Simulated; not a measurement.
# NaTlS2 (I-III-VI2 ordering on zincblende lattice): maximally localised Wannier functions, part 3 of 4

Aim: build maximally localised Wannier functions for NaTlS2 (I-III-VI2 ordering on zincblende lattice) from several sets of trial orbitals, and check spreads and centres, and how well the models interpolate the bands. The runs, in order: PBE, anion s p, 4×4×4; PBE, anion s p, 6×6×6; PBE, anion p, 4×4×4; PBE, cation s and anion p, disentangled, 4×4×4; r2SCAN, anion s p, 4×4×4; r2SCAN, anion p, 4×4×4; r2SCAN, cation s and anion p, disentangled, 4×4×4; HSE06, anion s p, 4×4×4; HSE06, anion p, 4×4×4 (level, trial orbitals, Wannier mesh).

Plane waves, PAW; no spin-orbit coupling unless a run is so named.

## Step 6: r2SCAN, anion s p, 4×4×4

input.yaml

```yaml
crystal:
  lattice:
    - [2.1096216225, 1.2179906117, 7.3698459721]
    - [-2.1096216225, 1.2179906117, 7.3698459721]
    - [0.0, -2.4359812233, 7.3698459721]
  atoms:
    - { symbol: Na, position: [1.0034003959, 0.0034003959, 0.0034003959] }
    - { symbol: Tl, position: [0.4899771025, 0.4899771025, 0.4899771025] }
    - { symbol: S, position: [0.3819097453, 0.3819097453, 0.3819097453] }
    - { symbol: S, position: [0.8747127563, 0.8747127563, 0.8747127563] }
kpoints:
  mp_grid: { grid: [6, 6, 6] }
  band_path:
    path:
      - [[0.0, 0.0, 0.0], [-0.5, -0.5, -0.5], [-0.5, -0.1848754026869, -0.8151245973131]]
      - [[-0.1848754026869, 0.1848754026869, -0.5], [-9.785207840454e-17, -2.717308548313e-17, -0.5], [0.0, 0.0, 0.0], [-1.499324843273e-16, 0.3424377013435, -0.3424377013435]]
      - [[-0.3424377013435, -5.434617096626e-17, -0.6575622986565], [-0.5, -5.434617096626e-17, -0.5], [0.0, 0.0, 0.0]]
    npoints: 10
hamiltonian:
  xc: r2scan
scf:
  occupations: { method: fermi_dirac, width: 0.02 }
  n_extra_bands: 6
output:
  forces: false
  stress: false
  eigenvalues: true
  wannier:
    kmesh: [4, 4, 4]
    projections: [{ species: S, l: s, shell: 3 }, { species: S, l: p, shell: 3 }]
    minimise: true
    write_hr: true
    conv_tol: 1.0e-08
    max_iter: 3000
```

The run is started by

```sh
$ dft run input.yaml --threads 4 --pin off --max-ram 3686MiB --backend cpu --events-out ev --progress --plain --runs-dir out
```

What it wrote (excerpt; [...] marks lines left out):

```text
Warning: RAYON_NUM_THREADS=4 ignored (pool sized by the plan → 4); use --threads N
[...]
scf.n_extra_bands = 6 over 17 filled bands (N_el = 34.0): the run solves 23 bands
[...]
Pseudopotentials: kind: paw
Pseudopotential: Na, paw, valence charge 9, recommended cutoff 500 eV (meta_gga), Na.paw
Pseudopotential: Tl, paw, valence charge 13, recommended cutoff 500 eV (meta_gga), Tl.paw
Pseudopotential: S, paw, valence charge 6, recommended cutoff 500 eV (meta_gga), S.paw
[...]
SCF converged after 7 iterations
Free energy (F): -14761.165992 eV
[...]
E sigma→0 (E₀):  -14761.165625 eV
Entropy (-TS):   -0.000734 eV (-0.184 meV/atom)
Fermi energy:    3.305706 eV
[...]
--- Band table (eV; the first three rows and the last of 32) ---
[... band rows left out ...]
[...]
Wannier search: line search 1 of at most 3000: gauge-dependent spread (as the search counts it) 2.9676891 Å², largest recent change 7.5e-1 Å² and fall left 1.6e-1 Å² against conv_tol 1.0e-8 Å², 0 stops escaped
```

Wall time 6.2 s (4 threads of INTEL XEON PLATINUM 8581C at 2.10GHz (Emerald Rapids), shared host); peak memory 0.67 GiB.

wannier.win names the bands that the functions span: 5, 11-12, combinations of 13-18 (counted from 1; 17 are filled by count, though the bands overlap). Combinations are drawn from entangled bands, so such a model needn't follow any one band.

The head of wannier.spreads.toml:

```toml
omega_i_ang2 = 15.99922319741384
omega_d_ang2 = 0.02843716637320216
omega_od_ang2 = 1.181118762803295
omega_total_ang2 = 17.208779126590336
least_projectability = 0.40338309411513534
b_vectors_match_mmn = true
n_iter = 36
converged = true
rejected_fitted_steps = 0
```

The functions (centres in Å, on-site energies from the highest level of the last filled band):

```tsv
n	x	y	z	spread (Å²)	on-site (eV)	nearest atoms	distance (Å)
1	0.000	0.000	10.135	2.618	-7.781	Tl2	0.70
2	-0.522	0.301	18.957	2.119	-5.581	S4	0.71
3	0.237	0.137	8.548	2.071	-2.456	S3	0.29
4	-0.237	0.137	8.548	2.071	-2.456	S3	0.29
5	0.000	-0.273	8.548	2.071	-2.456	S3	0.29
6	0.000	0.000	19.684	2.020	-5.361	S4	0.34
7	0.522	0.301	18.957	2.119	-5.581	S4	0.71
8	0.000	-0.603	18.957	2.119	-5.581	S4	0.71
```

Along the path each interpolated band stays within 0.01, 0.02, 0.05, 0.12, 0.02, 0.02, 0.06, 0.01 eV of the nearest computed level, from the lowest band up.

## Step 7: r2SCAN, anion p, 4×4×4

input.yaml, as its differences from that of step 6:

```diff
@@ -29,3 +29,3 @@
     kmesh: [4, 4, 4]
-    projections: [{ species: S, l: s, shell: 3 }, { species: S, l: p, shell: 3 }]
+    projections: [{ species: S, l: p, shell: 3 }]
     minimise: true
@@ -34 +34,5 @@
     max_iter: 3000
+  write_density: true
+  write_potential: true
+  elf: true
+  volumetric_format: npy
```

The run is started by

```sh
$ dft run input.yaml --threads 4 --pin off --max-ram 3686MiB --backend cpu --events-out ev --progress --plain --runs-dir out
```

What it wrote:

```text
Warning: RAYON_NUM_THREADS=4 ignored (pool sized by the plan → 4); use --threads N
basis.fft_grid_basis auto: the FFT boxes are laid along the combinations [[1, -1, 0], [0, 1, 0], [0, -1, 1]] of the cell's own vectors, 4.219, 7.762 and 4.219 Å long. The dense box has 32×60×32 points. Along the cell's own vectors, as sized, it would have 60×60×60, 3.52 times as many. Of the 6 symmetry operations that the crystal satisfies within crystal.symmetry.tolerance (time reversal apart; of a slab, those that keep its plane) the dense box along the cell's own vectors carries 6, and the one as laid loses 4 of those. basis.fft_grid_basis: typed keeps the cell's own vectors: state it where this run's energies or levels are differenced outside the engine with another run's, or held beside a run that keeps those vectors. Those combinations have planes normal to reciprocal vector 3, as the cell's own vectors have. Each planar average written beside output.write_density, output.write_potential has a row for each plane of the box: 32. The volumetric files lie along those combinations, not along the cell's own vectors: a cube or XSF file states them, and fields.json those of NumPy files.
scf.n_extra_bands = 6 over 17 filled bands (N_el = 34.0): the run solves 23 bands
[... 5 set-up lines as earlier in the session ...]
Functional definition: r2SCAN
  parameter k0 = 0.174
  parameter k1 = 0.065
  parameter a1 = 4.9479
  exchange = r2scan_x(k0 = k0, k1 = k1, a1 = a1)
  correlation = r2scan_c
Crystal: 4 atoms, lattice volume = 113.621 Å³
Basis set: ecut = 500 eV, 2865 PW (Γ), FFT grids on a1−a2, a2, −a2+a3, exchange–correlation on 128×240×128 points (64 copies of the dense FFT grid, shifted against one another)
Bands: 23, of which v1, the nominal top of the filled ones, is band 17 counted from 1 (16 counted from 0)
[... 2 set-up lines as earlier in the session ...]
k-points: 32 of 216 (time reversal used)
[... 4 set-up lines as earlier in the session ...]
PAW frozen core: Na, regenerated for the run's functional (the file was generated under x = pbe(κ = 0.804, μ = 0.2195149727645171), c = pbe(β = 0.06672455060314922))
PAW frozen core: Tl, regenerated for the run's functional (the file was generated under x = pbe(κ = 0.804, μ = 0.2195149727645171), c = pbe(β = 0.06672455060314922))
PAW frozen core: S, regenerated for the run's functional (the file was generated under x = pbe(κ = 0.804, μ = 0.2195149727645171), c = pbe(β = 0.06672455060314922))
PAW one-centre angular grid: Na, 302 points (default); XC on 339 of its mesh's 2595 points in the sphere
PAW one-centre angular grid: Tl, 590 points (default); XC on 160 Gauss nodes
PAW one-centre angular grid: S, 302 points (default); XC on 160 Gauss nodes
[... 2 set-up lines as earlier in the session ...]
Functional: x = r2scan, c = r2scan; τ floored in thin density (d = 2e-4 eV/Å³)
SCF iter   1: F=—  HF=-14761.166546 eV  |F-HF|=—  |Δ(HF+E_count)|=         —  Δρ=7.85e-3  dr2=7.42e-2  dr2_τ=3.29e-2  ethr=1.77e-3  ⟨swp⟩=6.7  Hψ=3855  notcnv=0
preconditioner: auto → Resta (q_TF=auto, 2.231 Å⁻¹)  ε∞=2.9  [insulator: Δε(μ)=0.152 eV  Ē_g=12.903 eV  σ=0.020 eV  W_gap=0.93  n_scr=28 (ndim 8)  ℏωp=17.8 eV  f_vac=0.116  D(μ)=0.05/eV (n_scr^D=0)  ε∞_Penn≈2.9]
SCF iter   2: F=—  HF=-14761.168200 eV  |F-HF|=—  |Δ(HF+E_count)|=   1.65e-3  Δρ=3.33e-3  dr2=1.10e-2  dr2_τ=9.70e-4  ethr=2.18e-4  ⟨swp⟩=3.1  Hψ=1690  notcnv=0  defer=44
SCF iter   3: F=—  HF=-14761.166194 eV  |F-HF|=—  |Δ(HF+E_count)|=   2.01e-3  Δρ=1.01e-3  dr2=1.72e-3  dr2_τ=1.07e-4  ethr=3.25e-5  ⟨swp⟩=3.0  Hψ=1352  notcnv=0  defer=44
SCF iter   4: F=—  HF=-14761.165970 eV  |F-HF|=—  |Δ(HF+E_count)|=   2.24e-4  Δρ=2.53e-4  dr2=1.25e-4  dr2_τ=7.78e-6  ethr=5.05e-6  ⟨swp⟩=2.8  Hψ=1116  notcnv=0  defer=44
SCF iter   5: F=—  HF=-14761.165984 eV  |F-HF|=—  |Δ(HF+E_count)|=   1.41e-5  Δρ=8.78e-5  dr2=1.13e-5  dr2_τ=3.36e-7  ethr=3.69e-7  ⟨swp⟩=2.0  Hψ=901  notcnv=0  defer=44
SCF iter   6: F=—  HF=-14761.165992 eV  |F-HF|=—  |Δ(HF+E_count)|=   7.51e-6  Δρ=2.14e-5  dr2=1.40e-6  dr2_τ=8.15e-8  ethr=3.33e-8  ⟨swp⟩=2.4  Hψ=1006  notcnv=0  defer=44
SCF iter   7: F=-14761.165992 eV  HF=-14761.165992 eV  |F-HF|=3.44e-8  |Δ(HF+E_count)|=   1.80e-7  Δρ=6.69e-6  dr2=5.49e-8  dr2_τ=3.63e-9  ethr=2.94e-10  ⟨swp⟩=7.5  Hψ=2849  notcnv=0
SCF 1 converged in 7 iterations: F = -14761.165992 eV  dr2 = 5.49e-8
NSCF: frozen V_eff on 73 k-points
NSCF: frozen V_eff on 16 k-points
the Wannier pass solved 16 of the 64 points of its mesh, and has the states at the others by symmetry: states obtained by the crystal's operations at points that were solved too leave a residual of 2.00e-13 eV (read by the count's bands and the next), within 1.11e-5 eV
NSCF: frozen V_eff on 16 k-points
the Wannier pass solved 16 of the 64 points of its mesh, and has the states at the others by symmetry: states obtained by the crystal's operations at points that were solved too leave a residual of 1.85e-13 eV (read by the count's bands and the next), within 1.11e-5 eV
SCF converged after 7 iterations
Free energy (F): -14761.165992 eV
Harris-Foulkes:  -14761.165992 eV  (|F-HF|=3.44e-8)
Internal energy: -14761.165258 eV  (E = F + TS)
E sigma→0 (E₀):  -14761.165625 eV
Entropy (-TS):   -0.000734 eV (-0.184 meV/atom)
Fermi energy:    3.305706 eV
--- Per-component energies (eV) ---
  E_band       = -320.360134
  E_kinetic    = 671.147781
  E_local      = -2967.004007  (includes V_loc(G=0)·N_el)
  E_nonlocal   = 491.091680
  E_hartree    = 1103.929182
  E_xc         = -434.772429
  E_vxc        = -395.948558  (∫ρ·V_xc dr)
  E_paw        = -11685.596067  (= ΣΔE_a)
  E_vpaw       = -353.331510  (= ΣTr[D̂ρ^β])
  E_aug_tail   = 0.000020  (compensation charges beyond the density's cutoff)
  E_vtau       = 25.827983  (kinetic-family band-sum trace: ∫τ·v_τ [+ j·A + Jᵃ·Aᵃ] dr)
  E_ewald      = -1940.755377
  E_core_change = 0.793960  (= ΣΔE_core)
  E_smearing   = -0.000734  (= −TS)
  E_closure    = 0.000000  (closes the sum)
  Σ components = -14761.165992   (vs F -14761.165992, Δ=0.00e0)
--- Band table (eV; the first three rows and the last of 32) ---
  k-point 0: bands = ["-49.0672", "-19.4965", "-19.4881", "-19.4881", "-9.9593", "-9.3568", "-8.2934", "-8.2934", "-8.1141", "-8.1141", "-7.1711", "-1.9324", "1.7502", "1.7502", "2.2374", "3.2334", "3.2647", "3.2647", "8.0568", "8.9192", "8.9192", "10.2754", "10.6729"]
  k-point 1: bands = ["-49.0671", "-19.4964", "-19.4913", "-19.4888", "-9.9334", "-9.3321", "-8.2717", "-8.1766", "-8.1078", "-8.1077", "-7.1235", "-1.9867", "0.8400", "1.5349", "2.0991", "2.7350", "3.1894", "4.2778", "7.9304", "8.9598", "9.2955", "9.9933", "11.0067"]
  k-point 2: bands = ["-49.0670", "-19.4996", "-19.4942", "-19.4903", "-9.9014", "-9.2825", "-8.2408", "-8.1594", "-8.0811", "-7.7652", "-7.0564", "-2.4290", "0.3227", "1.1460", "1.6345", "2.0616", "3.0460", "5.0636", "7.5293", "9.3691", "9.8904", "10.1102", "10.9161"]
  k-point 31: bands = ["-49.0672", "-19.4965", "-19.4881", "-19.4881", "-9.9504", "-9.3462", "-8.2934", "-8.2934", "-8.1141", "-8.1141", "-7.2346", "-1.6798", "1.4845", "1.7579", "1.7579", "3.2404", "3.2404", "3.9017", "8.1101", "9.0557", "9.0557", "9.6995", "10.4892"]
Wannier search: line search 1 of at most 3000: gauge-dependent spread (as the search counts it) 0.4252001 Å², largest recent change 7.9e-2 Å² and fall left 4.4e-4 Å² against conv_tol 1.0e-8 Å², 0 stops escaped
```

Wall time 6.7 s (4 threads of INTEL XEON PLATINUM 8581C at 2.10GHz (Emerald Rapids), shared host); peak memory 0.7 GiB.

wannier.win names the bands that the functions span: 12, combinations of 13-18 (counted from 1; 17 are filled by count, though the bands overlap). Combinations are drawn from entangled bands, so such a model needn't follow any one band.

The head of wannier.spreads.toml:

```toml
omega_i_ang2 = 13.683156180008702
omega_d_ang2 = 0.013718105493034784
omega_od_ang2 = 0.33392096883307726
omega_total_ang2 = 14.030795254334814
least_projectability = 0.5784951416199874
b_vectors_match_mmn = true
n_iter = 23
converged = true
rejected_fitted_steps = 0
```

The functions (centres in Å, on-site energies from the highest level of the last filled band):

```tsv
n	x	y	z	spread (Å²)	on-site (eV)	nearest atoms	distance (Å)
1	0.000	0.000	9.071	2.895	-3.293	S3	0.63
2	0.000	0.011	8.518	1.811	-0.787	S3	0.08
3	0.000	-0.011	8.518	1.811	-0.787	S3	0.08
4	-0.280	0.162	19.158	2.505	-2.956	S4	0.37
5	0.280	0.162	19.158	2.505	-2.956	S4	0.37
6	0.000	-0.323	19.158	2.505	-2.957	S4	0.37
```

Along the path each interpolated band stays within 0.04, 0.13, 0.03, 0.01, 0.06, 0.01 eV of the nearest computed level, from the lowest band up.

(Part 3 of 4 ends here.)
